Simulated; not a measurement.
**PrWCl2: what a guessed cell relaxes into**

Where does this trial cell of PrWCl2 go when cell and atoms are let free?

Computed with an electronic-structure code (DFT PBE, scalar-relativistic, plane waves, PAW; 4f electrons in the core of a trivalent norm-conserving potential, unless a step's input says otherwise).

1 further run of the same task is left out (set aside as unsound or not needed).

### Step 1. Starting point

The structure is hexagonal, space group P6/mmm (No. 191). Conventional cell: a = 4.802 Å, b = 4.802 Å, c = 6.334 Å, α = 90.00°, β = 90.00°, γ = 120.00°. Pr (site symmetry 6/mmm) is surrounded by 2 W at 3.17 Å. Around W (site symmetry 6/mmm) lie 6 Cl at 2.77 Å and 2 Pr at 3.17 Å. Cl (site symmetry -6m2) is surrounded by 3 Cl at 2.77 Å and 3 W at 2.77 Å.

As a file:

```
CELL_PARAMETERS angstrom
4.80177 0.00000 0.00000
-2.40088 4.15845 0.00000
0.00000 0.00000 6.33378
ATOMIC_POSITIONS crystal
Pr 0.00000 0.00000 0.00000
W 0.00000 0.00000 0.50000
Cl 0.33333 0.66667 0.50000
Cl 0.66667 0.33333 0.50000
```

A structure generator made this guess: random cell by space group and Wyckoff sites (P6/mmm, No. 191). Its size is a rough estimate.

### Step 2. The guess as it stands, on a coarse mesh

input.yaml reads:

```yaml
crystal:
  lattice:
    - [4.80176524, 0.0, 0.0]
    - [-2.40088262, 4.15845068, 0.0]
    - [0.0, 0.0, 6.33378076]
  atoms:
    - { symbol: Pr, position: [0.0, 0.0, 0.0] }
    - { symbol: W, position: [0.0, 0.0, 0.5] }
    - { symbol: Cl, position: [0.33333333, 0.66666667, 0.5] }
    - { symbol: Cl, position: [0.66666667, 0.33333333, 0.5] }
basis:
  ecutwfc: 660
kpoints:
  mp_grid: { grid: [6, 6, 4] }
hamiltonian:
  xc: pbe
  pseudopotentials:
    kind: paw
    paw: { Pr: "pseudopotentials/pbe/nc/lanthanide_3plus/Pr.nc.paw" }
scf:
  occupations: { method: gaussian, width: 0.1 }
  lower_state_search: "off"
output:
  forces: true
  stress: true
  eigenvalues: true
```

The run is started by

```sh
dft run input.yaml --threads 1 --pin off --max-ram 2560MiB --backend cpu --events-out ev --progress --plain --runs-dir out
```

Log, cut to the lines that bear on the results:

```text
Warning: RAYON_NUM_THREADS=1 ignored (pool sized by the plan → 1); use --threads N
Pr: read from a norm-conserving record beside PAW files; such a site has no one-centre terms, and under a hybrid no exact exchange with its core (scaled_semilocal), whatever hamiltonian.pseudopotentials.frozen_core_exchange says
[...]
Pseudopotentials: kind: paw
Pseudopotential: Pr, nc, valence charge 11, recommended cutoff 653.07327 eV (normal), <dir>
Pseudopotential: W, paw, valence charge 14, recommended cutoff 420 eV (normal), W.paw
Pseudopotential: Cl, paw, valence charge 7, recommended cutoff 420 eV (normal), Cl.paw
Functional definition: PBE
[...]
Crystal: 4 atoms, lattice volume = 126.472 Å³
Basis set: ecut = 660 eV, 4845 PW (Γ), exchange–correlation on 90×90×108 points (8 copies of the dense FFT grid, shifted against one another)
Bands: 24, of which v1, the nominal top of the filled ones, is band 20 counted from 1 (19 counted from 0)
Symmetry: 24 space group operations
Space group: P6/mmm (ITA 191), of the structure as read, at distance tolerance 5.0e-5 Å
k-points: 21 of 144
[...]
SCF iter   1: F=—  HF=-13556.046237 eV  |F-HF|=—  |Δ(HF+E_count)|=         —  Δρ=1.56e-1  dr2=1.61e2  ethr=3.10e-3  ⟨swp⟩=5.1  Hψ=2148  notcnv=0
[...]
SCF iter  12: F=-13543.079924 eV  HF=-13543.079924 eV  |F-HF|=3.49e-10  |Δ(HF+E_count)|=   1.71e-8  Δρ=1.07e-6  dr2=1.64e-9  ethr=2.56e-10  ⟨swp⟩=3.7  Hψ=2047  notcnv=0
the search or the solves at the SCF's close seem to have found levels that the self-consistency loop had missed (the run counts 1). By its estimate they hold under 1e-12 electrons; where the run keeps them, the occupations were computed again with them
[...]
SCF converged after 12 iterations
Free energy (F): -13543.079924 eV
[...]
E sigma→0 (E₀):  -13543.061327 eV
Entropy (-TS):   -0.037195 eV (-9.299 meV/atom)
Fermi energy:    7.539943 eV
[...]
--- Forces (eV/Å), atoms counted from 1 ---
  atom   1  Pr    -0.00000000     0.00000000     0.00000000
  atom   2  W      0.00000000    -0.00000000     0.00000000
  atom   3  Cl     0.00000000    -0.00000000    -0.00000000
  atom   4  Cl     0.00000000     0.00000000     0.00000000
[...]
--- Stress (GPa, compression-positive) ---
       -5.504828       0.000000       0.000000
        0.000000      -5.504828       0.000000
        0.000000       0.000000      -8.253389
  P = ⅓ Tr σ = -6.4210 GPa (-64.210 kbar)
--- Band table (eV; the first three rows and the last of 21) ---
  k-point 0: bands = ["-66.7573", "-31.2638", "-31.2638", "-30.3640", "-29.9571", "-11.9003", "-11.9003", "-11.5666", "-10.2928", "-8.0490", "0.2871", "0.2871", "1.9561", "3.6788", "3.6788", "4.0619", "4.9986", "6.4099", "6.7561", "6.7561", "8.5385", "8.5872", "8.5872", "9.3502"]
[...]
```

It took 21 s on 1 thread of Intel Xeon at 2.50GHz (Skylake/Cascade Lake), shared host; peak memory 0.49 GiB.

The probe gives pressure -6.4 GPa, largest force 0.00 eV/Å, gap on this mesh none (metal). A guess like this is first relaxed loosely on the coarse mesh.

### Step 3. Coarse relaxation

Changes to input.yaml since step 2:

```diff
@@ -26 +26,9 @@
   eigenvalues: true
+  populations: true
+magnetization:
+  spin_polarized: true
+relax:
+  adjacent_minimum: "off"
+  f_tol: 0.04
+  max_steps: 70
+  cell: { stress_tol: 0.4 }
```

The run is started by

```sh
dft run input.yaml --threads 1 --pin off --max-ram 2560MiB --backend cpu --events-out ev --progress --plain --runs-dir out
```

Log:

```text
Warning: RAYON_NUM_THREADS=1 ignored (pool sized by the plan → 1); use --threads N
Pr: read from a norm-conserving record beside PAW files; such a site has no one-centre terms, and under a hybrid no exact exchange with its core (scaled_semilocal), whatever hamiltonian.pseudopotentials.frozen_core_exchange says
band count auto-derived: 27 (N_el = 39.0; filled up to band 20; 24 by the electrons, moments and atoms)
Engine: dft, x86_64-unknown-linux-gnu
Pseudopotentials: kind: paw
Pseudopotential: Pr, nc, valence charge 11, recommended cutoff 653.07327 eV (normal), <dir>
Pseudopotential: W, paw, valence charge 14, recommended cutoff 420 eV (normal), W.paw
Pseudopotential: Cl, paw, valence charge 7, recommended cutoff 420 eV (normal), Cl.paw
Functional definition: PBE
  parameter kappa = 0.804
  parameter beta = 0.06672455060314922
  exchange = pbe_x(kappa = kappa, mu = beta*pi^2/3)
  correlation = pbe_c(beta = beta)
Crystal: 4 atoms, lattice volume = 126.472 Å³
Basis set: ecut = 660 eV, 4845 PW (Γ), exchange–correlation on 90×90×108 points (8 copies of the dense FFT grid, shifted against one another)
Bands: 27, of which v1, the nominal top of the filled ones, is band 20 counted from 1 (19 counted from 0)
Symmetry: 24 space group operations
Space group: P6/mmm (ITA 191), of the structure as read, at distance tolerance 5.0e-5 Å
k-points: 21 of 144
Non-local potential: Pr, projectors of the file, l = 0: 2, l = 1: 2, l = 2: 2, l = 3: 1
Non-local potential: W, projectors of the file, l = 0: 3, l = 1: 2, l = 2: 2, l = 3: 1
Non-local potential: Cl, projectors of the file, l = 0: 2, l = 1: 2, l = 2: 2
PAW form: soft (Blöchl's): semilocal exchange-correlation on the pseudo side does not see the compensation charge
PAW one-centre angular grid: W, 590 points (default); XC on 64 Gauss nodes
PAW one-centre angular grid: Cl, 110 points (default); XC on 64 Gauss nodes
Initial density: superposition of atomic densities (chi_scale 0.1, normalization cell, long waves kept (reshape's long-wave potential 0.12 eV rms))
Initial wavefunctions: pseudopotential atomic-orbital guess
Functional: x = pbe(κ = 0.804, μ = 0.2195149727645171), c = pbe(β = 0.06672455060314922)
SCF iter   1: F=—  HF=-13556.046237 eV  |F-HF|=—  |Δ(HF+E_count)|=         —  Δρ=7.79e-2 (↑7.79e-2 ↓7.79e-2)  dr2=1.61e2  dr2_m=0.00e0  M=0.000 μB ∫|m|=0.000 μB  β_m=0.30  ethr=3.10e-3  ⟨swp⟩=5.8  Hψ=2517  notcnv=0
preconditioner: auto → Kerker (q_TF=auto, 2.243 Å⁻¹)  [metal: Δε(μ)=0.019 eV  Ē_g=5.395 eV  σ=0.100 eV  W_gap=0.11  n_scr=22 (ndim 8)  ℏωp=15.8 eV  f_vac=0.000  D(μ)=9.43/eV (n_scr^D=108)]
spin=Collinear: Kerker preconditioning applied to the charge; magnetization (m = ρ↑ − ρ↓) channel mixes plain (no charge-response kernel on spin).
SCF iter   2: F=—  HF=-13545.514054 eV  |F-HF|=—  |Δ(HF+E_count)|=    1.05e1  Δρ=2.42e-2 (↑2.42e-2 ↓2.42e-2)  dr2=8.64e0  dr2_m=0.00e0  M=0.000 μB ∫|m|=0.000 μB  β_m=0.33  ethr=3.10e-3  ⟨swp⟩=3.5  Hψ=1291  notcnv=0  defer=25
preconditioner: auto → Resta (q_TF=auto, 2.243 Å⁻¹)  ε∞=7.6  [insulator: Δε(μ)=0.126 eV  Ē_g=6.176 eV  σ=0.100 eV  W_gap=0.57  n_scr=22 (ndim 8)  ℏωp=15.8 eV  f_vac=0.000  D(μ)=4.72/eV (n_scr^D=34)  ε∞_Penn≈7.6]
spin=Collinear: Resta preconditioning applied to the charge; magnetization (m = ρ↑ − ρ↓) channel mixes plain (no charge-response kernel on spin).
SCF iter   3: F=—  HF=-13544.156033 eV  |F-HF|=—  |Δ(HF+E_count)|=    1.36e0  Δρ=1.53e-2 (↑1.53e-2 ↓1.53e-2)  dr2=4.54e0  dr2_m=0.00e0  M=0.000 μB ∫|m|=0.000 μB  β_m=0.42  ethr=3.10e-3  ⟨swp⟩=2.7  Hψ=1109  notcnv=0  defer=36
SCF iter   4: F=—  HF=-13539.345072 eV  |F-HF|=—  |Δ(HF+E_count)|=    4.81e0  Δρ=4.46e-2 (↑4.30e-2 ↓4.46e-2)  dr2=3.23e0  dr2_m=2.00e0  M=6.296 μB ∫|m|=6.296 μB  ethr=3.10e-3  ⟨swp⟩=2.3  Hψ=890  notcnv=0  defer=34
Mixer restart at iter 4: flushing history
SCF iter   5: F=—  HF=-13542.485551 eV  |F-HF|=—  |Δ(HF+E_count)|=         —  Δρ=1.47e-2 (↑1.30e-2 ↓1.47e-2)  dr2=1.61e0  dr2_m=1.30e-1  M=4.653 μB ∫|m|=4.703 μB  β_m=0.42  ethr=3.10e-3  ⟨swp⟩=4.2  Hψ=2836  notcnv=0  defer=34
SCF iter   6: F=—  HF=-13542.473819 eV  |F-HF|=—  |Δ(HF+E_count)|=   1.17e-2  Δρ=1.79e-2 (↑1.12e-2 ↓1.79e-2)  dr2=6.69e-1  dr2_m=1.89e-1  M=3.490 μB ∫|m|=3.548 μB  β_m=0.50  ethr=3.10e-3  ⟨swp⟩=2.5  Hψ=1730  notcnv=0  defer=61
SCF iter   7: F=—  HF=-13542.669926 eV  |F-HF|=—  |Δ(HF+E_count)|=   1.96e-1  Δρ=8.99e-3 (↑8.99e-3 ↓8.36e-3)  dr2=2.74e-1  dr2_m=6.97e-2  M=3.504 μB ∫|m|=3.566 μB  β_m=0.54  ethr=1.71e-3  ⟨swp⟩=2.9  Hψ=1821  notcnv=0  defer=63
SCF iter   8: F=—  HF=-13542.987897 eV  |F-HF|=—  |Δ(HF+E_count)|=   3.18e-1  Δρ=7.65e-3 (↑6.87e-3 ↓7.65e-3)  dr2=7.24e-2  dr2_m=5.07e-2  M=2.172 μB ∫|m|=2.255 μB  β_m=0.71  ethr=7.03e-4  ⟨swp⟩=2.8  Hψ=2000  notcnv=0  defer=66
SCF iter   9: F=—  HF=-13543.090967 eV  |F-HF|=—  |Δ(HF+E_count)|=   1.03e-1  Δρ=1.65e-3 (↑1.65e-3 ↓1.65e-3)  dr2=9.24e-3  dr2_m=1.81e-3  M=1.570 μB ∫|m|=1.632 μB  β_m=0.73  ethr=1.86e-4  ⟨swp⟩=2.7  Hψ=2233  notcnv=0  defer=68
SCF iter  10: F=—  HF=-13543.097556 eV  |F-HF|=—  |Δ(HF+E_count)|=   6.59e-3  Δρ=1.02e-3 (↑8.95e-4 ↓1.02e-3)  dr2=1.58e-3  dr2_m=7.83e-4  M=1.435 μB ∫|m|=1.493 μB  β_m=0.86  ethr=2.37e-5  ⟨swp⟩=2.6  Hψ=1872  notcnv=0  defer=65
SCF iter  11: F=—  HF=-13543.103611 eV  |F-HF|=—  |Δ(HF+E_count)|=   6.05e-3  Δρ=5.51e-4 (↑5.39e-4 ↓5.51e-4)  dr2=1.90e-4  dr2_m=3.13e-4  M=1.322 μB ∫|m|=1.382 μB  β_m=0.93  ethr=4.05e-6  ⟨swp⟩=2.4  Hψ=1889  notcnv=0  defer=63
SCF iter  12: F=—  HF=-13543.107767 eV  |F-HF|=—  |Δ(HF+E_count)|=   4.16e-3  Δρ=4.84e-4 (↑3.73e-4 ↓4.84e-4)  dr2=2.13e-4  dr2_m=2.04e-4  M=1.215 μB ∫|m|=1.296 μB  β_m=0.97  ethr=4.88e-7  ⟨swp⟩=3.2  Hψ=2320  notcnv=0  defer=62
SCF iter  13: F=—  HF=-13543.113430 eV  |F-HF|=—  |Δ(HF+E_count)|=   5.66e-3  Δρ=3.93e-4 (↑3.93e-4 ↓3.47e-4)  dr2=5.00e-4  dr2_m=1.17e-4  M=1.029 μB ∫|m|=1.467 μB  β_m=0.98  ethr=4.88e-7  ⟨swp⟩=3.2  Hψ=2593  notcnv=0  defer=62
SCF iter  14: F=—  HF=-13543.113403 eV  |F-HF|=—  |Δ(HF+E_count)|=   2.76e-5  Δρ=2.89e-4 (↑2.77e-4 ↓2.89e-4)  dr2=2.07e-5  dr2_m=8.88e-5  M=1.044 μB ∫|m|=1.473 μB  β_m=0.54  ethr=4.88e-7  ⟨swp⟩=2.1  Hψ=1849  notcnv=0  defer=58
SCF iter  15: F=—  HF=-13543.114960 eV  |F-HF|=—  |Δ(HF+E_count)|=   1.56e-3  Δρ=1.80e-4 (↑1.35e-4 ↓1.80e-4)  dr2=3.88e-5  dr2_m=2.70e-5  M=0.980 μB ∫|m|=1.578 μB  β_m=1.00  ethr=5.30e-8  ⟨swp⟩=3.4  Hψ=2623  notcnv=0  defer=60
SCF iter  16: F=—  HF=-13543.115127 eV  |F-HF|=—  |Δ(HF+E_count)|=   1.67e-4  Δρ=1.54e-4 (↑7.57e-5 ↓1.54e-4)  dr2=1.29e-4  dr2_m=9.50e-6  M=0.899 μB ∫|m|=1.695 μB  β_m=0.88  ethr=5.30e-8  ⟨swp⟩=3.5  Hψ=2647  notcnv=0  defer=60
SCF iter  17: F=—  HF=-13543.115280 eV  |F-HF|=—  |Δ(HF+E_count)|=   1.53e-4  Δρ=2.95e-5 (↑2.62e-5 ↓2.95e-5)  dr2=1.57e-6  dr2_m=7.78e-7  M=0.925 μB ∫|m|=1.665 μB  β_m=0.94  ethr=5.30e-8  ⟨swp⟩=2.8  Hψ=1836  notcnv=0  defer=60
SCF iter  18: F=—  HF=-13543.115296 eV  |F-HF|=—  |Δ(HF+E_count)|=   1.68e-5  Δρ=2.21e-5 (↑6.71e-6 ↓2.21e-5)  dr2=3.43e-6  dr2_m=1.52e-7  M=0.936 μB ∫|m|=1.651 μB  β_m=0.94  ethr=4.03e-9  ⟨swp⟩=3.1  Hψ=2379  notcnv=0  defer=60
SCF iter  19: F=—  HF=-13543.115296 eV  |F-HF|=—  |Δ(HF+E_count)|=   4.74e-7  Δρ=1.78e-5 (↑4.79e-6 ↓1.78e-5)  dr2=1.99e-6  dr2_m=1.06e-7  M=0.937 μB ∫|m|=1.650 μB  β_m=0.91  ethr=4.03e-9  ⟨swp⟩=2.0  Hψ=1194  notcnv=0  defer=60
SCF iter  20: F=—  HF=-13543.115296 eV  |F-HF|=—  |Δ(HF+E_count)|=   4.84e-7  Δρ=4.72e-6 (↑1.32e-6 ↓4.72e-6)  dr2=1.63e-7  dr2_m=6.00e-9  M=0.935 μB ∫|m|=1.652 μB  β_m=0.69  ethr=4.03e-9  ⟨swp⟩=2.0  Hψ=1519  notcnv=0  defer=61
iter 21 did not close the SCF: its close was put off until two iterations running show no level that it waits for move by more than its bar (scf_convergence_deferred on its scf_iter line)
SCF iter  21: F=-13543.115296 eV  HF=-13543.115296 eV  |F-HF|=5.25e-9  |Δ(HF+E_count)|=   3.71e-9  Δρ=9.83e-7 (↑3.93e-7 ↓9.83e-7)  dr2=7.40e-9  dr2_m=2.96e-10  M=0.935 μB ∫|m|=1.653 μB  β_m=0.85  ethr=2.56e-10  ⟨swp⟩=9.1  Hψ=4724  notcnv=0
iter 22 did not close the SCF: its close was put off until two iterations running show no level that it waits for move by more than its bar (scf_convergence_deferred on its scf_iter line)
SCF iter  22: F=-13543.115296 eV  HF=-13543.115296 eV  |F-HF|=4.37e-11  |Δ(HF+E_count)|=  5.53e-10  Δρ=1.78e-7 (↑1.68e-7 ↓1.78e-7)  dr2=1.19e-10  dr2_m=2.25e-11  M=0.935 μB ∫|m|=1.653 μB  β_m=0.92  ethr=1.90e-11  ⟨swp⟩=2.0  Hψ=2808  notcnv=0
SCF iter  23: F=-13543.115296 eV  HF=-13543.115296 eV  |F-HF|=1.09e-11  |Δ(HF+E_count)|=  1.62e-10  Δρ=9.99e-8 (↑4.03e-8 ↓9.99e-8)  dr2=1.90e-11  dr2_m=4.46e-12  M=0.935 μB ∫|m|=1.653 μB  ethr=1.00e-12  ⟨swp⟩=1.0  Hψ=2821  notcnv=0
SCF 1 converged in 23 iterations: F = -13543.115296 eV  dr2 = 1.90e-11
relax step   1: F+E_penalty+E_count = -13543.11529649 eV  Δ(F+E_penalty+E_count) = +0.000e0 eV  max|allowed force component| = 1.573e-16 eV/Å  Δτ_max = 0.0000 Å  P = -5.889 GPa  Ω = 126.472 Å³  (23 SCF iters, dr2 threshold 1.00e-7 eV, accepted)
[... 23 lines left out ...]
relax step   2: F+E_penalty+E_count = -13543.55514656 eV  Δ(F+E_penalty+E_count) = -4.399e-1 eV  max|allowed force component| = 3.701e-16 eV/Å  Δτ_max = 0.0000 Å  P = -2.443 GPa  Ω = 111.467 Å³  energy of the carried Pulay correction = +1.207e-4 eV  (13 SCF iters, dr2 threshold 4.00e-7 eV, accepted)
[... 19 lines left out ...]
relax step   3: F+E_penalty+E_count = -13543.76126961 eV  Δ(F+E_penalty+E_count) = -2.061e-1 eV  max|allowed force component| = 5.089e-17 eV/Å  Δτ_max = 0.0000 Å  P = -0.668 GPa  Ω = 105.177 Å³  energy of the carried Pulay correction = +1.746e-4 eV  (11 SCF iters, dr2 threshold 4.00e-7 eV, accepted)
[... 25 lines left out ...]
relax step   4: F+E_penalty+E_count = -13543.90362040 eV  Δ(F+E_penalty+E_count) = -1.424e-1 eV  max|allowed force component| = 2.267e-16 eV/Å  Δτ_max = 0.0000 Å  P = +1.430 GPa  Ω = 101.962 Å³  energy of the carried Pulay correction = +2.021e-4 eV  (16 SCF iters, dr2 threshold 4.00e-7 eV, accepted)
[... 25 lines left out ...]
relax step   5: F+E_penalty+E_count = -13543.92020428 eV  Δ(F+E_penalty+E_count) = -1.658e-2 eV  max|allowed force component| = 5.875e-16 eV/Å  Δτ_max = 0.0000 Å  P = -0.231 GPa  Ω = 105.395 Å³  energy of the carried Pulay correction = +1.699e-4 eV  (13 SCF iters, dr2 threshold 4.00e-7 eV, accepted)
[... 9 lines left out ...]
relax step   6: F+E_penalty+E_count = -13543.91997096 eV  Δ(F+E_penalty+E_count) = +2.333e-4 eV  max|allowed force component| = 5.690e-16 eV/Å  Δτ_max = 0.0000 Å  P = -0.231 GPa  Ω = 105.395 Å³  stress off target by 2.94e-1 GPa  SCF on the basis re-selected at this cell (its energy is not comparable with the rows above)  (3 SCF iters)
basis re-selected at this cell: Δ(F+E_penalty+E_count) = +2.333e-4 eV, ΔP = +0.001 GPa vs the last step (what re-selecting the basis moved, of the pressure what is left beyond the Pulay correction that the steps carried, after the strain that the cell walked since its last selection, with what the two solves' SCF thresholds leave and, on support functions, any second-order correction that the steps lacked; it is no measure of the basis error at this ecutwfc). The dense FFT grid was sized anew with the basis: this SCF ran on 40×40×48 points, the steps before it on 45×45×54, so part of this shift can come from that change (see relax.cell in the input reference). This SCF's stress stands 2.94e-1 GPa from its target on what of the cell is left free (relax.cell.stress_tol is 4.00e-1 GPa) and its largest allowed force component is 5.69e-16 eV/Å (relax.f_tol is 4.00e-2 eV/Å): within both
SCF converged after 3 iterations
Magnetization: -0.0736 μB (19.4632 up, 19.5368 down)
Absolute magnetization: 0.3809 μB (∫|ρ↑−ρ↓|, with the PAW one-centre terms)
Spin contamination: 0.0740 ħ² per cell (⟨S²⟩ above its minimum at these occupations)
Per-site moments (μB) at R_I (Å): [(-0.03958650030587499, 1.1123751250614324), (0.1141021567624201, 1.1123751250614324), (-0.005190731980729305, 1.1313026792373284), (-0.005190731980729304, 1.1313026792373286)]
Free energy (F): -13543.919971 eV
Harris-Foulkes:  -13543.919971 eV  (|F-HF|=1.24e-10)
Internal energy: -13543.902185 eV  (E = F + TS)
E sigma→0 (E₀):  -13543.911078 eV
Entropy (-TS):   -0.017786 eV (-4.447 meV/atom)
Fermi energy:    9.932078 eV
--- Per-component energies (eV) ---
  E_band       = -327.117083
  E_kinetic    = 1009.259695
  E_local      = -2477.792284  (includes V_loc(G=0)·N_el)
  E_nonlocal   = 124.458986
  E_hartree    = 895.839760
  E_xc         = -712.596556
  E_vxc        = -655.008471  (∫ρ·V_xc dr)
  E_paw        = -9881.695165  (= ΣΔE_a)
  E_vpaw       = -119.714396  (= ΣTr[D̂ρ^β])
  E_aug_tail   = 0.000007  (compensation charges beyond the density's cutoff)
  E_ewald      = -2501.376629
  E_smearing   = -0.017786  (= −TS)
  E_closure    = 0.000000  (closes the sum)
  Σ components = -13543.919971   (vs F -13543.919971, Δ=0.00e0)
--- Forces (eV/Å), atoms counted from 1 ---
  atom   1  Pr     0.00000000     0.00000000     0.00000000
  atom   2  W      0.00000000     0.00000000     0.00000000
  atom   3  Cl    -0.00000000     0.00000000    -0.00000000
  atom   4  Cl     0.00000000    -0.00000000     0.00000000
  max |Σ_I F_I| component: 3.70e-17 eV/Å
--- Stress (GPa, compression-positive) ---
       -0.293544       0.000000      -0.000000
        0.000000      -0.293544      -0.000000
       -0.000000      -0.000000      -0.105319
  P = ⅓ Tr σ = -0.2308 GPa (-2.308 kbar)
--- Band table (eV; the first three rows and the last of 42) ---
  k-point 0 ↑: bands = ["-64.2071", "-28.7089", "-28.7089", "-28.2172", "-27.1956", "-9.1609", "-9.1609", "-8.9965", "-8.4408", "-6.0270", "2.1134", "2.1134", "3.8364", "5.6938", "5.6938", "5.9942", "6.8074", "7.8560", "7.8560", "8.5260", "10.8653", "11.1483", "11.1483", "11.8542", "11.8542", "14.8437", "14.8437"]
[... 3 lines left out ...]
--- Relaxed structure (5 steps of the walk, 5 accepted, 1 SCFs on fresh bases) ---
  F+E_penalty+E_count = -13543.91997096 eV   max|allowed force component| = 5.690e-16 eV/Å   (the final SCF, on the basis selected at the relaxed cell)
  cell:  # Å, volume = 105.3947 Å³
    - [4.7502393192190295, -1.2282449343685925e-34, -4.912979737474371e-34]
    - [-2.3751196596095148, 4.113827924499377, -1.798275392193822e-34]
    - [-9.720717793357344e-34, -6.480478528904896e-34, 5.393333939691794]
  atoms:
    - { symbol: Pr, position: [6.302729380506864e-34, -7.140019747195526e-35, 6.869351164348733e-35] }
    - { symbol: W, position: [-4.110043935198445e-34, -4.824337667024005e-35, 0.5] }
    - { symbol: Cl, position: [0.33333333333333326, 0.6666666666666665, 0.5] }
    - { symbol: Cl, position: [0.6666666666666666, 0.33333333333333326, 0.5] }
--- Löwdin populations: 4 sites ---
  site symbol       q [e]    m [muB]
     0     Pr     10.7504    -0.2098
     1      W     13.6682     0.1537
     2     Cl      7.1889    -0.0071
     3     Cl      7.1889    -0.0071
  spilling = 0.005221 (of n_electrons = 39.000000)
```

It took 4.4 min on 1 thread of Intel Xeon at 2.50GHz (Skylake/Cascade Lake), shared host; peak memory 0.66 GiB.

Step by step:

```csv
step,E - E(step 1) (eV/cell),largest force component (eV/Å),pressure (GPa),volume (Å³)
1,0.0000,0.0000,-5.89,126.47
2,-0.4399,0.0000,-2.44,111.47
3,-0.6460,0.0000,-0.67,105.18
4,-0.7883,0.0000,1.43,101.96
5,-0.8049,0.0000,-0.23,105.39
6,-0.8047,0.0000,-0.23,105.39
```

Step 1 is the start. Step 6 repeats the geometry before it on a plane-wave basis chosen anew for that cell, so its energy need not be comparable with the rows above.

|  | before | after | change |
| --- | --- | --- | --- |
| a (Å) | 4.802 | 4.750 | -1.1 % |
| b (Å) | 4.802 | 4.750 | -1.1 % |
| c (Å) | 6.334 | 5.393 | -14.8 % |
| volume (Å³/atom) | 31.62 | 26.35 | -16.7 % |
| shortest distance (Å) | 2.772 | 2.697 | -2.7 % |
| space group (0.01 Å) | P6/mmm | P6/mmm | same |

The run keeps the 24 symmetry operations of the start, so it could not have lowered the symmetry.

By site:

```csv
atom,moment in the atom's sphere (μB),Löwdin electrons
Pr1,-0.04,10.75
W2,0.11,13.67
Cl3,-0.01,7.19
Cl4,-0.01,7.19
```

The Löwdin counts miss 0.20 of the 39 electrons, which the atomic orbitals do not span, so they are no charges.

(Part 1 of 2 ends here.)
